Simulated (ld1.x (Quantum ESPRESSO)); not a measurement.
# Pseudopotential generation for O: TM, LDA (PW92), part 2 of 2

Task: generate the file, and judge it by its errors in other configurations, its logarithmic derivatives, its ghosts and its cutoff.

ld1.x (Quantum ESPRESSO) 7.5; LDA (PW92), scalar-relativistic. The steps go on from the part before.

### 3 Testing the new file in other configurations

O.test.in

```
 &input
   title='O', zed=8., rel=1, dft='PW', iswitch=2,
   config='[He] 2s2 2p4 3d-2'
 /
 &test
   file_pseudo='O.UPF', nconf=10,
   configts(1)='2s2 2p4',
   configts(2)='2s2 2p3',
   configts(3)='2s2 2p2',
   configts(4)='2s2 2p1',
   configts(5)='2s2 2p4.3',
   configts(6)='2s2 2p3.5',
   configts(7)='2s0 2p6',
   configts(8)='2s1 2p5',
   configts(9)='2s2 2p4', lsdts(9)=1,
   configts(10)='2s2 2p3', lsdts(10)=1
 /
```

On the command line:

```bash
$ ld1.x < O.test.in > O.test.out
```

O.test.out, the pseudopotential blocks, each with the warnings that came before it:

```text
     ---------------------- Testing the pseudopotential ----------------------

     O
     scalar relativistic calculation

     atomic number is  8.00   valence charge is  6.00
     dft =PW   lsd =0 sic =0 latt =0  beta=0.20 tr2=1.0E-14
     mesh =1095 r(mesh) =  99.04343 xmin = -7.00 dx = 0.01250

     n l     nl             e AE (Ry)        e PS (Ry)    De AE-PS (Ry)
     1 0     2S   1( 2.00)       -1.74585       -1.74583       -0.00001
     2 1     2P   1( 4.00)       -0.67601       -0.67601        0.00000

     eps = 7.5E-15  iter = 17

     Etot =    -149.052510 Ry,     -74.526255 Ha,   -2027.962713 eV
     Etotps =   -32.826208 Ry,     -16.413104 Ha,    -446.623316 eV

     Ekin =      19.419805 Ry,       9.709902 Ha,     264.219902 eV
     Encl =     -64.023505 Ry,     -32.011753 Ha,    -871.084167 eV
     Ehrt =      26.634223 Ry,      13.317111 Ha,     362.377062 eV
     Ecxc =      -8.349550 Ry,      -4.174775 Ha,    -113.601421 eV
     (Ecc =      -1.824174 Ry,      -0.912087 Ha,     -24.819158 eV)
     Epseu=      -6.507180 Ry,      -3.253590 Ha,     -88.534691 eV

     ---------------------- End of pseudopotential test ----------------------

     ---------------------- Testing the pseudopotential ----------------------

     O
     scalar relativistic calculation

     atomic number is  8.00   valence charge is  6.00
     dft =PW   lsd =0 sic =0 latt =0  beta=0.20 tr2=1.0E-14
     mesh =1095 r(mesh) =  99.04343 xmin = -7.00 dx = 0.01250

     n l     nl             e AE (Ry)        e PS (Ry)    De AE-PS (Ry)
     1 0     2S   1( 2.00)       -2.89585       -2.89761        0.00175
     2 1     2P   1( 3.00)       -1.80734       -1.79671       -0.01063  !

     eps = 3.8E-15  iter =  7

     Etot =    -147.833561 Ry,     -73.916780 Ha,   -2011.378058 eV
     Etotps =   -31.610774 Ry,     -15.805387 Ha,    -430.086487 eV
     dEtot_ae =       1.218950 Ry
     dEtot_ps =       1.215435 Ry,   Delta E=       0.003515 Ry

     Ekin =      17.568428 Ry,       8.784214 Ha,     239.030646 eV
     Encl =     -56.148393 Ry,     -28.074197 Ha,    -763.937809 eV
     Ehrt =      20.150363 Ry,      10.075181 Ha,     274.159649 eV
     Ecxc =      -7.438208 Ry,      -3.719104 Ha,    -101.201969 eV
     (Ecc =      -1.824174 Ry,      -0.912087 Ha,     -24.819158 eV)
     Epseu=      -5.742964 Ry,      -2.871482 Ha,     -78.137004 eV

     ---------------------- End of pseudopotential test ----------------------

     ---------------------- Testing the pseudopotential ----------------------

     O
     scalar relativistic calculation

     atomic number is  8.00   valence charge is  6.00
     dft =PW   lsd =0 sic =0 latt =0  beta=0.20 tr2=1.0E-14
     mesh =1095 r(mesh) =  99.04343 xmin = -7.00 dx = 0.01250

     n l     nl             e AE (Ry)        e PS (Ry)    De AE-PS (Ry)
     1 0     2S   1( 2.00)       -4.26460       -4.25292       -0.01168  !
     2 1     2P   1( 2.00)       -3.18663       -3.13318       -0.05345  !

     eps = 3.5E-15  iter = 10

     Etot =    -145.355710 Ry,     -72.677855 Ha,   -1977.665183 eV
     Etotps =   -29.161237 Ry,     -14.580618 Ha,    -396.758837 eV
     dEtot_ae =       3.696800 Ry
     dEtot_ps =       3.664972 Ry,   Delta E=       0.031829 Ry

     Ekin =      14.465448 Ry,       7.232724 Ha,     196.812446 eV
     Encl =     -46.665562 Ry,     -23.332781 Ha,    -634.917321 eV
     Ehrt =      13.782431 Ry,       6.891215 Ha,     187.519525 eV
     Ecxc =      -6.342318 Ry,      -3.171159 Ha,     -86.291633 eV
     (Ecc =      -1.824174 Ry,      -0.912087 Ha,     -24.819158 eV)
     Epseu=      -4.401235 Ry,      -2.200618 Ha,     -59.881855 eV

     ---------------------- End of pseudopotential test ----------------------

     Warning: n=2, l=1 expected 0 nodes, found 1
     ---------------------- Testing the pseudopotential ----------------------

     O
     scalar relativistic calculation

     atomic number is  8.00   valence charge is  6.00
     dft =PW   lsd =0 sic =0 latt =0  beta=0.20 tr2=1.0E-14
     mesh =1095 r(mesh) =  99.04343 xmin = -7.00 dx = 0.01250

     n l     nl             e AE (Ry)        e PS (Ry)    De AE-PS (Ry)
     1 0     2S   1( 2.00)       -5.81439       -5.75913       -0.05526  !
     2 1     2P   1( 1.00)       -4.78075       -4.62985       -0.15091  !

     eps = 7.6E-15  iter =  8

     Etot =    -141.388937 Ry,     -70.694469 Ha,   -1923.694490 eV
     Etotps =   -25.291092 Ry,     -12.645546 Ha,    -344.102840 eV
     dEtot_ae =       7.663573 Ry
     dEtot_ps =       7.535116 Ry,   Delta E=       0.128457 Ry

     Ekin =      10.169077 Ry,       5.084539 Ha,     138.357347 eV
     Encl =     -36.013959 Ry,     -18.006980 Ha,    -489.994878 eV
     Ehrt =       8.181118 Ry,       4.090559 Ha,     111.309784 eV
     Ecxc =      -5.148451 Ry,      -2.574226 Ha,     -70.048245 eV
     (Ecc =      -1.824174 Ry,      -0.912087 Ha,     -24.819158 eV)
     Epseu=      -2.478878 Ry,      -1.239439 Ha,     -33.726848 eV

     ---------------------- End of pseudopotential test ----------------------

     ---------------------- Testing the pseudopotential ----------------------

     O
     scalar relativistic calculation

     atomic number is  8.00   valence charge is  6.00
     dft =PW   lsd =0 sic =0 latt =0  beta=0.20 tr2=1.0E-14
     mesh =1095 r(mesh) =  99.04343 xmin = -7.00 dx = 0.01250

     n l     nl             e AE (Ry)        e PS (Ry)    De AE-PS (Ry)
     1 0     2S   1( 2.00)       -1.45412       -1.45276       -0.00136
     2 1     2P   1( 4.30)       -0.39409       -0.39429        0.00020

     eps = 5.9E-15  iter = 24

     Etot =    -149.212254 Ry,     -74.606127 Ha,   -2030.136134 eV
     Etotps =   -32.986013 Ry,     -16.493006 Ha,    -448.797564 eV
     dEtot_ae =      -0.159743 Ry
     dEtot_ps =      -0.159804 Ry,   Delta E=       0.000061 Ry

     Ekin =      19.728244 Ry,       9.864122 Ha,     268.416434 eV
     Encl =     -65.972027 Ry,     -32.986013 Ha,    -897.595150 eV
     Ehrt =      28.456538 Ry,      14.228269 Ha,     387.170923 eV
     Ecxc =      -8.570036 Ry,      -4.285018 Ha,    -116.601286 eV
     (Ecc =      -1.824174 Ry,      -0.912087 Ha,     -24.819158 eV)
     Epseu=      -6.628731 Ry,      -3.314366 Ha,     -90.188484 eV

     ---------------------- End of pseudopotential test ----------------------

     ---------------------- Testing the pseudopotential ----------------------

     O
     scalar relativistic calculation

     atomic number is  8.00   valence charge is  6.00
     dft =PW   lsd =0 sic =0 latt =0  beta=0.20 tr2=1.0E-14
     mesh =1095 r(mesh) =  99.04343 xmin = -7.00 dx = 0.01250

     n l     nl             e AE (Ry)        e PS (Ry)    De AE-PS (Ry)
     1 0     2S   1( 2.00)       -2.29006       -2.29190        0.00184
     2 1     2P   1( 3.50)       -1.20771       -1.20501       -0.00270

     eps = 9.3E-15  iter =  9

     Etot =    -148.584619 Ry,     -74.292310 Ha,   -2021.596731 eV
     Etotps =   -32.358807 Ry,     -16.179404 Ha,    -440.264000 eV
     dEtot_ae =       0.467891 Ry
     dEtot_ps =       0.467401 Ry,   Delta E=       0.000490 Ry

     Ekin =      18.652452 Ry,       9.326226 Ha,     253.779540 eV
     Encl =     -60.322800 Ry,     -30.161400 Ha,    -820.733502 eV
     Ehrt =      23.430484 Ry,      11.715242 Ha,     318.787968 eV
     Ecxc =      -7.923241 Ry,      -3.961621 Ha,    -107.801186 eV
     (Ecc =      -1.824174 Ry,      -0.912087 Ha,     -24.819158 eV)
     Epseu=      -6.195702 Ry,      -3.097851 Ha,     -84.296821 eV

     ---------------------- End of pseudopotential test ----------------------

     ---------------------- Testing the pseudopotential ----------------------

     O
     scalar relativistic calculation

     atomic number is  8.00   valence charge is  6.00
     dft =PW   lsd =0 sic =0 latt =0  beta=0.20 tr2=1.0E-14
     mesh =1095 r(mesh) =  99.04343 xmin = -7.00 dx = 0.01250

     n l     nl             e AE (Ry)        e PS (Ry)    De AE-PS (Ry)
     1 0     2S   1( 0.00)       -1.81156       -1.81916        0.00761  !
     2 1     2P   1( 6.00)       -0.73300       -0.74371        0.01071  !

     eps = 2.2E-15  iter =  9

     Etot =    -146.904108 Ry,     -73.452054 Ha,   -1998.732216 eV
     Etotps =   -30.680734 Ry,     -15.340367 Ha,    -417.432651 eV
     dEtot_ae =       2.148402 Ry
     dEtot_ps =       2.145474 Ry,   Delta E=       0.002928 Ry

     Ekin =      24.904501 Ry,      12.452251 Ha,     338.843000 eV
     Encl =     -63.477591 Ry,     -31.738796 Ha,    -863.656626 eV
     Ehrt =      26.201970 Ry,      13.100985 Ha,     356.495957 eV
     Ecxc =      -8.233635 Ry,      -4.116818 Ha,    -112.024315 eV
     (Ecc =      -1.824174 Ry,      -0.912087 Ha,     -24.819158 eV)
     Epseu=     -10.075978 Ry,      -5.037989 Ha,    -137.090668 eV

     ---------------------- End of pseudopotential test ----------------------

     ---------------------- Testing the pseudopotential ----------------------

     O
     scalar relativistic calculation

     atomic number is  8.00   valence charge is  6.00
     dft =PW   lsd =0 sic =0 latt =0  beta=0.20 tr2=1.0E-14
     mesh =1095 r(mesh) =  99.04343 xmin = -7.00 dx = 0.01250

     n l     nl             e AE (Ry)        e PS (Ry)    De AE-PS (Ry)
     1 0     2S   1( 1.00)       -1.77955       -1.78401        0.00446
     2 1     2P   1( 5.00)       -0.70534       -0.71122        0.00588  !

     eps = 1.6E-15  iter = 10

     Etot =    -147.980489 Ry,     -73.990245 Ha,   -2013.377122 eV
     Etotps =   -31.754876 Ry,     -15.877438 Ha,    -432.047097 eV
     dEtot_ae =       1.072021 Ry
     dEtot_ps =       1.071332 Ry,   Delta E=       0.000689 Ry

     Ekin =      22.134213 Ry,      11.067107 Ha,     301.151316 eV
     Encl =     -63.736438 Ry,     -31.868219 Ha,    -867.178422 eV
     Ehrt =      26.407545 Ry,      13.203772 Ha,     359.292950 eV
     Ecxc =      -8.289388 Ry,      -4.144694 Ha,    -112.782875 eV
     (Ecc =      -1.824174 Ry,      -0.912087 Ha,     -24.819158 eV)
     Epseu=      -8.270807 Ry,      -4.135404 Ha,    -112.530067 eV

     ---------------------- End of pseudopotential test ----------------------

     ---------------------- Testing the pseudopotential ----------------------

     O
     scalar relativistic calculation

     atomic number is  8.00   valence charge is  6.00
     dft =PW   lsd =1 sic =0 latt =0  beta=0.20 tr2=1.0E-14
     mesh =1095 r(mesh) =  99.04343 xmin = -7.00 dx = 0.01250

     n l     nl             e AE (Ry)        e PS (Ry)    De AE-PS (Ry)
     1 0     2S   1( 1.00)       -1.83396       -1.83771        0.00375
     2 1     2P   1( 3.00)       -0.76115       -0.76194        0.00079
     1 0     2S   2( 1.00)       -1.60666       -1.60287       -0.00380
     2 1     2P   2( 1.00)       -0.54438       -0.54512        0.00074

     eps = 9.7E-15  iter = 17

     Etot =    -149.160770 Ry,     -74.580385 Ha,   -2029.435664 eV
     Etotps =   -32.934322 Ry,     -16.467161 Ha,    -448.094277 eV
     dEtot_ae =      -0.108260 Ry
     dEtot_ps =      -0.108114 Ry,   Delta E=      -0.000146 Ry

     Ekin =      19.563083 Ry,       9.781542 Ha,     266.169307 eV
     Encl =     -64.150129 Ry,     -32.075065 Ha,    -872.806975 eV
     Ehrt =      26.718434 Ry,      13.359217 Ha,     363.522816 eV
     Ecxc =      -8.483751 Ry,      -4.241876 Ha,    -115.427317 eV
     (Ecc =      -1.824174 Ry,      -0.912087 Ha,     -24.819158 eV)
     Epseu=      -6.581959 Ry,      -3.290979 Ha,     -89.552109 eV

     ---------------------- End of pseudopotential test ----------------------

     ---------------------- Testing the pseudopotential ----------------------

     O
     scalar relativistic calculation

     atomic number is  8.00   valence charge is  6.00
     dft =PW   lsd =1 sic =0 latt =0  beta=0.20 tr2=1.0E-14
     mesh =1095 r(mesh) =  99.04343 xmin = -7.00 dx = 0.01250

     n l     nl             e AE (Ry)        e PS (Ry)    De AE-PS (Ry)
     1 0     2S   1( 1.00)       -3.02861       -3.03888        0.01027  !
     2 1     2P   1( 3.00)       -1.94261       -1.93512       -0.00749  !
     1 0     2S   2( 1.00)       -2.61864       -2.61391       -0.00474
     2 1     2P   2( 0.00)       -1.52891       -1.52324       -0.00567  !

     eps = 8.0E-17  iter = 12

     Etot =    -148.139850 Ry,     -74.069925 Ha,   -2015.545345 eV
     Etotps =   -31.914462 Ry,     -15.957231 Ha,    -434.218382 eV
     dEtot_ae =       0.912660 Ry
     dEtot_ps =       0.911746 Ry,   Delta E=       0.000914 Ry

     Ekin =      17.930464 Ry,       8.965232 Ha,     243.956393 eV
     Encl =     -56.436687 Ry,     -28.218344 Ha,    -767.860248 eV
     Ehrt =      20.320594 Ry,      10.160297 Ha,     276.475769 eV
     Ecxc =      -7.794825 Ry,      -3.897413 Ha,    -106.053997 eV
     (Ecc =      -1.824174 Ry,      -0.912087 Ha,     -24.819158 eV)
     Epseu=      -5.934009 Ry,      -2.967004 Ha,     -80.736299 eV

     ---------------------- End of pseudopotential test ----------------------
```

Energies count from the reference configuration 2s2 2p4; the error is all-electron less pseudo. Spin-polarised rows fill open shells by Hund's rule and count from the unpolarised reference. A star marks tests that logged a warning.

```csv
valence configuration,charge,ΔE all-electron (eV),error AE − PS (meV)
2s2 2p3,+1,16.585,+48
2s2 2p2,+2,50.298,+433
2s2 2p1 *,+3,104.268,+1748
2s2 2p4.3,-0.3,-2.173,+0.8
2s2 2p3.5,+0.5,6.366,+6.7
2s0 2p6,0,29.230,+40
2s1 2p5,0,14.586,+9.4
2s2 2p4 (spin-polarised),0,-1.473,-2.0
2s2 2p3 (spin-polarised),+1,12.417,+12
```

### 4 Scattering by logarithmic derivatives

Taken from the files of the generation run. The phase is arctan(r·u′/u) with u = r·R, unwrapped, with energies in Ry. A pole is an energy at which the radial function vanishes at the test radius. The pseudo phase is shifted by a multiple of π to meet the all-electron one at the reference energy. Levels narrower than the energy grid can be missing from the poles. The last column is the largest difference on the grid between −1 and +1 Ry.

| channel | radius (bohr) | reference (Ry) | poles AE | poles PS | window around the reference with phases within 0.05 rad (Ry) | largest difference near zero (rad) |
| --- | --- | --- | --- | --- | --- | --- |
| s | 2.20 | -1.75 | -1.45 | -1.45 | the whole range | 0.002 |
| p | 2.20 | -0.68 | -0.30 | -0.30 | below 1.6 | 0.012 |
| d | 2.20 | -0.10 | 4.54 | 4.61 | the whole range | 0.000 |

Phases (rad) along the scan:

| E (Ry) | p AE | p PS | s AE | s PS |
| --- | --- | --- | --- | --- |
| -4.00 | 1.336 | 1.336 | 1.309 | 1.309 |
| -3.52 | 1.318 | 1.318 | 1.280 | 1.280 |
| -3.04 | 1.295 | 1.295 | 1.232 | 1.231 |
| -2.56 | 1.262 | 1.263 | 1.128 | 1.128 |
| -2.08 | 1.212 | 1.213 | 0.602 | 0.601 |
| -1.60 | 1.115 | 1.117 | -1.447 | -1.447 |
| -1.12 | 0.789 | 0.792 | -1.702 | -1.702 |
| -0.64 | -1.124 | -1.124 | -1.799 | -1.799 |
| -0.16 | -1.645 | -1.643 | -1.877 | -1.877 |
| 0.32 | -1.796 | -1.790 | -1.968 | -1.968 |
| 0.80 | -1.912 | -1.899 | -2.099 | -2.102 |
| 1.28 | -2.060 | -2.031 | -2.334 | -2.340 |
| 1.76 | -2.321 | -2.247 | -2.817 | -2.833 |
| 2.24 | -2.888 | -2.684 | -3.570 | -3.591 |
| 2.72 | -3.716 | -3.446 | -4.087 | -4.101 |
| 3.20 | -4.188 | -4.030 | -4.336 | -4.344 |
| 3.68 | -4.402 | -4.307 | -4.468 | -4.474 |
| 4.16 | -4.517 | -4.450 | -4.550 | -4.555 |
| 4.64 | -4.590 | -4.536 | -4.607 | -4.611 |

### 5 Plane-wave convergence, by spherical Bessel functions

A separate test, outside the generator: the pseudo-atom's Hamiltonian at the reference potential is diagonalised in spherical Bessel functions j_l(qr) that vanish at 20 bohr, with q² up to the cutoff.

All-electron valence levels (Ry): 2p -0.6760, 2s -1.7458. The lowest levels of each channel (Ry) by cutoff; the last column sums, over occupied levels, occupation times the distance from the level at 400 Ry. A positive value at high cutoff is not a bound level.

| cutoff (Ry) | p #1 | d #1 | s #1 | f #1 | Σ f·Δε (mRy) |
| --- | --- | --- | --- | --- | --- |
| 8 | -0.0876 | 0.0797 | -1.5605 | 0.1208 | 2723.2 |
| 25 | -0.5880 | 0.0797 | -1.6106 | 0.1208 | 621.2 |
| 50 | -0.6757 | 0.0797 | -1.7041 | 0.1208 | 83.6 |
| 100 | -0.6760 | 0.0797 | -1.7151 | 0.1208 | 60.3 |
| 180 | -0.6760 | 0.0797 | -1.7401 | 0.1208 | 10.3 |
| 200 | -0.6760 | 0.0797 | -1.7424 | 0.1208 | 5.8 |
| 400 | -0.6760 | 0.0797 | -1.7453 | 0.1208 | 0.0 |

The sum stays within 10 mRy from 200 Ry and within 1 mRy only somewhere over 300 Ry. The sum leaves out empty levels, which can need more. Ghost test: no level below the all-electron spectrum of its channel (p, d, s, f tested).

### 6 What came out

What follows sums up all 2 parts.

| quantity | value |
| --- | --- |
| cutoffs for 10 and 1 mRy, occupied levels | 200 Ry and over 300 Ry |
| bound ghosts | none found |
| largest test error (AE − PS), unpolarised tests | +1748 meV, for 2s2 2p1 (this test logged a warning) |
| largest phase difference near zero energy, channels read | 0.012 rad |

By total energies transferability is poor: the largest error is 1748 meV on 104.3 eV, for 2s2 2p1. That test lies far up in energy; among those under 40 eV, nearer to bonding, the largest error is 48 meV. It counts as very hard, with 200 Ry needed at the looser tolerance. The tighter tolerance needs over 300 Ry, and converged work needs a cutoff nearer that. The slowest occupied level is 2s: taken alone it needs over 300 Ry to come within 1 mRy, against 45 Ry for 2p. The Bessel-basis test finds no level below the valence levels. Near zero energy the phases of the channels with partial waves agree within 0.012 rad. All of this concerns the isolated atom, not yet a solid.

Time and hardware: the calculation behind this took 1.1 s of wall time on one thread of Arm Neoverse V1. The machine was shared, so the time is rough.
